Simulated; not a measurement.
**r2SCAN0/STO-3G run of GeH2Cl− (SMILES [Cl][GeH2-])**

Aim: the energy change on altering one bond length of GeH2Cl− at r2SCAN0/STO-3G, from 2 runs. 

The calculation is run with an electronic-structure code.

6 further runs of the same task are left out: 5 that didn't finish, 1 set aside as unsound or not needed.

## (1) Starting point

GeH2Cl− has 4 atoms, charge -1, and is taken as a singlet. As SMILES, `[Cl][GeH2-]`. The shape comes from GFN2-xTB, which is rough for such elements, and wasn't checked as a minimum.

Bond lengths: Cl1–Ge2 2.321 Å, Ge2–H3 1.756 Å, Ge2–H4 1.757 Å. Angles: Cl1–Ge2–H3 93.9°, Cl1–Ge2–H4 93.5°, H3–Ge2–H4 86.7°.

## (2) The energy at r2SCAN0/STO-3G

run.yaml reads:

```yaml
crystal:
  periodic: [false, false, false]
  atoms:
    - {symbol: Cl, position_ang: [-1.566020, 0.389730, 1.014420]}
    - {symbol: Ge, position_ang: [0.036260, -0.806600, -0.163840]}
    - {symbol: H, position_ang: [0.151880, 0.384060, -1.448900]}
    - {symbol: H, position_ang: [1.377880, 0.032810, 0.598330]}
basis:
  gaussian: {orbitals: STO-3G}
total_charge: -1
hamiltonian: {xc: {name: r2SCAN0}}
accuracy: high
```

Launch:

```
$ dft run run.yaml --threads 1 --pin off --max-ram 2610MiB --events-out events.jsonl --progress --plain --runs-dir runs
```

The program printed:

```text
Warning: RAYON_NUM_THREADS=1 ignored (pool sized by the plan → 1); use --threads N
Functional definition: r2SCAN0
  name "r2SCAN0"
  parameter a = 0.25
  parameter k0 = 0.174
  parameter k1 = 0.065
  parameter a1 = 4.9479
  exchange = (1 - a)*r2scan_x(k0 = k0, k1 = k1, a1 = a1) + a*exact_x
  correlation = r2scan_c
419 factors; integrals over basis functions are off by at most 4.7e-9 eV
mean field evaluation 1: about -68285.2631 eV, gradient 1.2e1 eV
mean field evaluation 2: about -68285.5404 eV, gradient 8.8e0 eV
mean field evaluation 4: about -68285.9118 eV, gradient 6.9e-2 eV
mean field evaluation 8: about -68285.8951 eV, gradient 8.3e-4 eV
mean field evaluation 16: about -68285.8951 eV, gradient 5.6e-8 eV
mean field -68285.89514704 eV, -2509.4603608117 hartree, gradient 1.7e-8 eV, S^2 0.000000; 0 other end points of the search recorded, 0 dependent functions left out
reference -68285.89514733 eV, -2509.4603608221 hartree; 26, 26 occupied and 3, 3 virtual orbitals, 419 factors
Total energy: -68285.89514733 eV, -2509.4603608221 hartree
```

Run time: 3.6 s. Hardware: 1 thread of Arm Neoverse V1, shared host; peak memory 0.14 GiB.

## (3) The distorted shape

input.yaml reads:

```yaml
crystal:
  periodic: [false, false, false]
  atoms:
    - {symbol: Cl, position_ang: [-1.966600, 0.688820, 1.308992]}
    - {symbol: Ge, position_ang: [0.036260, -0.806600, -0.163840]}
    - {symbol: H, position_ang: [0.151880, 0.384060, -1.448900]}
    - {symbol: H, position_ang: [1.377880, 0.032810, 0.598330]}
basis:
  gaussian:
    orbitals: STO-3G
total_charge: -1
hamiltonian:
  xc: {name: r2SCAN0}
accuracy: high
```

Launch:

```
$ dft run input.yaml --threads 1 --pin off --max-ram 2610MiB --events-out events.jsonl --progress --plain --runs-dir runs
```

The program printed, cut to the lines that bear on the results:

```text
Warning: RAYON_NUM_THREADS=1 ignored (pool sized by the plan → 1); use --threads N
[... 8 set-up lines as earlier in the session ...]
406 factors; integrals over basis functions are off by at most 8.7e-9 eV
mean field evaluation 1: about -68283.8758 eV, gradient 1.2e1 eV
mean field evaluation 2: about -68283.7487 eV, gradient 1.3e1 eV
mean field evaluation 4: about -68284.7331 eV, gradient 1.8e-1 eV
mean field evaluation 8: about -68284.7073 eV, gradient 2.3e-3 eV
mean field evaluation 16: about -68284.7073 eV, gradient 1.0e-6 eV
mean field -68284.70726304 eV, -2509.4167068799 hartree, gradient 1.7e-8 eV, S^2 0.000000; 0 other end points of the search recorded, 0 dependent functions left out
reference -68284.70726334 eV, -2509.4167068907 hartree; 26, 26 occupied and 3, 3 virtual orbitals, 406 factors
Total energy: -68284.70726334 eV, -2509.4167068907 hartree
```

It took 3.9 s on 1 thread of Arm Neoverse V1, shared host; peak memory 0.14 GiB.

## (4) Outcome

At r2SCAN0/STO-3G:

```
                                                           quantity           value
                                          first shape: total energy  -2509.46036 Eh
                                      distorted shape: total energy  -2509.41671 Eh
energy change with the Cl1–Ge2 bond stretched from 2.321 to 2.901 Å        1.188 eV
```

**Reading.** With the Cl1–Ge2 bond stretched from 2.321 to 2.901 Å the energy rises by 1.19 eV (27 kcal/mol). The first shape isn't relaxed at this level, so the change isn't measured from a minimum. The minimal basis adds a large error of its own.
